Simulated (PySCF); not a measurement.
# 3-chloro-2-methylpropanoic acid (C4H7ClO2): a tour of settings, part 2 of 2

PySCF 2.14.0. Atoms count from 0.

### Step 5. TDDFT and polarisability: WP04/def2-SVPD

The job: settings as JSON, then the geometry in Å.

```
{"job": {"kind": "uv", "xc": "WP04", "basis": "def2-SVPD", "nstates": 6, "ntriplets": 2, "tda": false, "scf": {"damp": 0.1}}, "charge": 0, "multiplicity": 1}
C      0.103920     1.408277     0.252903
C     -0.112221    -0.105068     0.357138
C     -1.450445    -0.529416    -0.235111
Cl    -2.795881     0.124438     0.728072
C      1.013138    -0.796920    -0.387481
O      0.931352    -1.291411    -1.478468
O      2.148469    -0.777546     0.316301
H     -0.693505     1.928362     0.776515
H      0.099438     1.719126    -0.789575
H      1.055970     1.681737     0.699697
H     -0.055107    -0.400852     1.408511
H     -1.561907    -0.154383    -1.251864
H     -1.553657    -1.614377    -0.235346
H      2.869759    -1.192442    -0.183458
```

Method: TDDFT WP04/def2-SVPD, vertical, gas phase, core orbitals frozen in the response.

Output:

```text
damping 0.10 in the first 6 cycles
final grid: 116600 points
cycle   1  E = -777.6895749626  dE =  9.077e-01  |g| = 1.244e+00  |ddm| = 6.448e+00
cycle   2  E = -777.2311831085  dE =  4.584e-01  |g| = 1.964e+00  |ddm| = 3.344e+00
cycle   3  E = -776.7234706462  dE =  5.077e-01  |g| = 2.544e+00  |ddm| = 4.153e+00
cycle   4  E = -773.6686902449  dE =  3.055e+00  |g| = 4.030e+00  |ddm| = 9.722e+00
cycle   5  E = -770.4854691423  dE =  3.183e+00  |g| = 4.915e+00  |ddm| = 1.109e+01
cycle   6  E = -749.0989093452  dE =  2.139e+01  |g| = 8.964e+00  |ddm| = 2.083e+01
cycle   7  E = -687.5997002827  dE =  6.150e+01  |g| = 1.088e+01  |ddm| = 1.885e+02
cycle   8  E = -747.0342344140  dE = -5.943e+01  |g| = 7.563e+00  |ddm| = 1.856e+02
cycle   9  E = -740.1828291858  dE =  6.851e+00  |g| = 9.580e+00  |ddm| = 6.092e+01
cycle  10  E = -777.3672732780  dE = -3.718e+01  |g| = 1.670e+00  |ddm| = 6.100e+01
cycle  11  E = -777.3588415805  dE =  8.432e-03  |g| = 1.699e+00  |ddm| = 4.113e+00
cycle  12  E = -777.9460569275  dE = -5.872e-01  |g| = 4.183e-01  |ddm| = 2.387e+00
cycle  13  E = -777.9650095227  dE = -1.895e-02  |g| = 3.331e-01  |ddm| = 9.964e-01
cycle  14  E = -777.9859122582  dE = -2.090e-02  |g| = 8.937e-02  |ddm| = 4.451e-01
cycle  15  E = -777.9873442272  dE = -1.432e-03  |g| = 2.969e-02  |ddm| = 1.331e-01
cycle  16  E = -777.9875436570  dE = -1.994e-04  |g| = 7.009e-03  |ddm| = 5.881e-02
cycle  17  E = -777.9875557797  dE = -1.212e-05  |g| = 2.050e-03  |ddm| = 1.586e-02
cycle  18  E = -777.9875567843  dE = -1.005e-06  |g| = 4.673e-04  |ddm| = 4.432e-03
cycle  19  E = -777.9875568338  dE = -4.951e-08  |g| = 9.619e-05  |ddm| = 1.049e-03
cycle  20  E = -777.9875568359  dE = -2.062e-09  |g| = 3.180e-05  |ddm| = 2.723e-04
cycle  21  E = -777.9875568361  dE = -2.351e-10  |g| = 9.301e-06  |ddm| = 8.566e-05
converged SCF energy = -777.9875568361

Static polarisability (au): isotropic 65.739, principal 54.204 63.410 79.602

Singlet excitations
state   eV       nm        f      main configurations
  1   5.8458    212.1   0.00096   H->L 0.88, H-2->L 0.10
  2   6.6704    185.9   0.00031   H-1->L 0.96
  3   6.7517    183.6   0.00779   H-2->L 0.89, H->L 0.09
  4   7.4562    166.3   0.00141   H->L+1 0.84
  5   7.5533    164.1   0.00063   H-1->L+1 0.92
  6   7.7489    160.0   0.01677   H-2->L+1 0.69, H->L+2 0.18

Triplet excitations (Tamm-Dancoff, eV): 5.3448 6.1968
```

It took 48 s on 1 thread of Arm Neoverse V1, shared host; peak memory 0.88 GiB.

The orbitals next to the gap, with their largest atomic shares:

```
orbital      eV                       atoms
 HOMO−3  -10.83   O5 44 %, O6 40 %, C4 11 %
 HOMO−2   -9.80   Cl3 61 %, O5 15 %, C2 9 %
 HOMO−1   -9.67  Cl3 77 %, C2 11 %, H12 4 %
   HOMO   -9.44   O5 50 %, Cl3 20 %, O6 8 %
   LUMO   -2.55   C4 42 %, O5 30 %, O6 13 %
 LUMO+1   -1.37           Cl3 52 %, C2 30 %
 LUMO+2   -1.05  O6 33 %, H13 24 %, C4 12 %
```

With each of the 6 states as a Gaussian band of 0.4 eV half-width at 1/e, the curve within the window shown has maxima at 183 nm (ε 330), 160 nm (ε 730) L/(mol cm). Beyond the last state computed it falls off for lack of states. The curve at chosen wavelengths:

(nm, ε (L/mol/cm)): (154, 399), (157, 624), (161, 732), (164, 626), (167, 448), (170, 301), (174, 232), (177, 259), (180, 307), (184, 331), (187, 301), (190, 242), (193, 174), (197, 101), (200, 67), (203, 51), (206, 44), (210, 42), (213, 40), (216, 37), (220, 30), (223, 23), (226, 17), (229, 12), (233, 7), (236, 4)

Further results of this job:

```
           property  computed
  dipole moment (D)      2.08
polarisability (Å³)      9.74
 HOMO–LUMO gap (eV)      6.89
      −ε(HOMO) (eV)      9.44
```

### Step 6. Nuclear shieldings: OLYP/IGLO-II

The job, as its differences from that of step 5:

```diff
@@ -1,2 +1,2 @@
-{"job": {"kind": "uv", "xc": "WP04", "basis": "def2-SVPD", "nstates": 6, "ntriplets": 2, "tda": false, "scf": {"damp": 0.1}}, "charge": 0, "multiplicity": 1}
+{"job": {"kind": "nmr", "xc": "OLYP", "basis": "IGLO-II", "pop": true, "scf": {"conv": 1e-11}}, "charge": 0, "multiplicity": 1}
 C      0.103920     1.408277     0.252903
```

Method: GIAO OLYP/IGLO-II NMR shielding, non-relativistic, gas phase.

Output:

```text
final grid: 116600 points
cycle   1  E = -767.0592663821  dE =  8.445e-01  |g| = 1.084e+00  |ddm| = 2.958e+00
cycle   2  E = -766.1797625606  dE =  8.795e-01  |g| = 2.322e+00  |ddm| = 2.701e+00
cycle   3  E = -767.1931630754  dE = -1.013e+00  |g| = 6.324e-01  |ddm| = 2.255e+00
cycle   4  E = -767.2693181465  dE = -7.616e-02  |g| = 1.620e-01  |ddm| = 4.673e-01
cycle   5  E = -767.2728545849  dE = -3.536e-03  |g| = 6.377e-02  |ddm| = 1.204e-01
cycle   6  E = -767.2737391012  dE = -8.845e-04  |g| = 1.598e-02  |ddm| = 5.528e-02
cycle   7  E = -767.2737930359  dE = -5.393e-05  |g| = 5.947e-03  |ddm| = 1.910e-02
cycle   8  E = -767.2738004545  dE = -7.419e-06  |g| = 1.434e-03  |ddm| = 6.820e-03
cycle   9  E = -767.2738008459  dE = -3.915e-07  |g| = 6.271e-04  |ddm| = 1.429e-03
cycle  10  E = -767.2738009400  dE = -9.406e-08  |g| = 1.046e-04  |ddm| = 5.106e-04
cycle  11  E = -767.2738009417  dE = -1.701e-09  |g| = 6.338e-05  |ddm| = 1.389e-04
cycle  12  E = -767.2738009425  dE = -7.990e-10  |g| = 6.449e-06  |ddm| = 5.987e-05
cycle  13  E = -767.2738009425  dE = -9.095e-13  |g| = 5.589e-06  |ddm| = 1.062e-05
cycle  14  E = -767.2738009425  dE = -9.095e-12  |g| = 6.956e-07  |ddm| = 3.883e-06
converged SCF energy = -767.2738009425

GIAO shielding tensors (ppm)
atom      isotropic    diamagn.    paramagn.     s11        s22        s33       span
  0 C      166.595     242.720     -76.125    149.418    162.571    187.797     38.379
  1 C      140.227     243.053    -102.826    121.586    132.113    166.983     45.397
  2 C      133.857     239.027    -105.170    104.520    135.616    161.434     56.914
  3 Cl     860.718    1147.176    -286.458    710.608    790.183   1081.363    370.755
  4 C       16.904     251.895    -234.991    -77.773     52.852     75.633    153.407
  5 O      -66.303     401.200    -467.503   -288.525   -184.459    274.074    562.599
  6 O      127.255     387.590    -260.335    -12.307    144.131    249.941    262.248
  7 H       30.004      29.676       0.328     24.644     31.003     34.365      9.721
  8 H       31.312      30.460       0.852     28.204     28.985     36.747      8.543
  9 H       30.717      29.859       0.858     26.179     29.299     36.675     10.496
 10 H       29.362      30.889      -1.527     25.550     29.415     33.121      7.571
 11 H       28.546      29.628      -1.082     23.064     28.347     34.227     11.164
 12 H       28.220      29.150      -0.930     21.914     28.998     33.749     11.835
 13 H       26.495      30.372      -3.877     20.787     24.237     34.460     13.673
```

Run time: 36 s. Hardware: 1 thread of Arm Neoverse V1, shared host; peak memory 0.73 GiB.

Key values: δ C4 169.2, C2 52.2, C1 45.8, C0 19.5, H13 5.65, H12 3.92 ppm.

### Step 7. Side by side: NMR shifts

Shifts (ppm) of some atoms, chosen among heavy atoms and hydrogens apart, with basis size and wall time:

```
               run     C4    C2    C0   H13   H10     O5     O6  functions  time
OLYP/6-311+G(2d,p)  169.7  52.3  18.9  5.67  3.03  384.4  201.1        239  55 s
      PBE/pcSseg-1  176.7  53.6  20.1  5.95  2.63  424.3  221.7        161  35 s
      OLYP/IGLO-II  169.2  52.2  19.5  5.65  2.78  403.5  210.0        209  36 s
```

### Step 8. Summary of results

What follows sums up all 2 parts.

```
                                                                   quantity                                            value
                                13C shifts against TMS (OLYP/6-311+G(2d,p))                      169.7, 52.3, 45.8, 18.9 ppm
1H shifts against TMS (OLYP/6-311+G(2d,p), means over atoms taken as alike)                 5.67, 4.10, 3.71, 3.03, 1.56 ppm
                                17O shifts against H2O (OLYP/6-311+G(2d,p))                                 384.4, 201.1 ppm
                                      shieldings of Cl (OLYP/6-311+G(2d,p))                                    Cl3 857.6 ppm
 potential on the surface of density 0.002 e/bohr³, 1st and 99th percentile                               -1.24 V and 2.45 V
                                            lowest singlet (WP04/def2-SVPD)                      5.85 eV (212 nm), f = 0.001
                                   brightest single state of those computed                      state 6, 7.75 eV, f = 0.017
                                                             lowest triplet                                          5.34 eV
                                                   range of the shift of O5                               384.4 to 424.3 ppm
                                              property runs in this session  5, of which 0 failed and 1 gave unsound results
```

**Reading.** Single values in the summary come from the first sound run of each kind (WP04/def2-SVPD; OLYP/6-311+G(2d,p)), which need not be the best level. At OLYP/6-311+G(2d,p): Shielding is most anisotropic at O5 (span 542 ppm, paramagnetic term -450 ppm). At OLYP/6-311+G(2d,p), counted by nearest atom on the grid, the HOMO lies on O5 64 %; O6 9 %, the LUMO on C4 42 %; O5 25 %. The first singlet state (HOMO→LUMO 0.88, HOMO−2→LUMO 0.10) lies at 5.85 eV and is dark; of the 6 states computed, the strongest absorption comes from state 6 at 7.75 eV (the last computed, so partners may be missing). The lowest triplet lies 0.50 eV below the lowest singlet (triplets in Tamm-Dancoff, singlets in full TDDFT). Among the atoms with a shift in every run: Across the 3 runs the shift of O5 moves most, between 384.4 (OLYP/6-311+G(2d,p)) and 424.3 ppm (PBE/pcSseg-1).
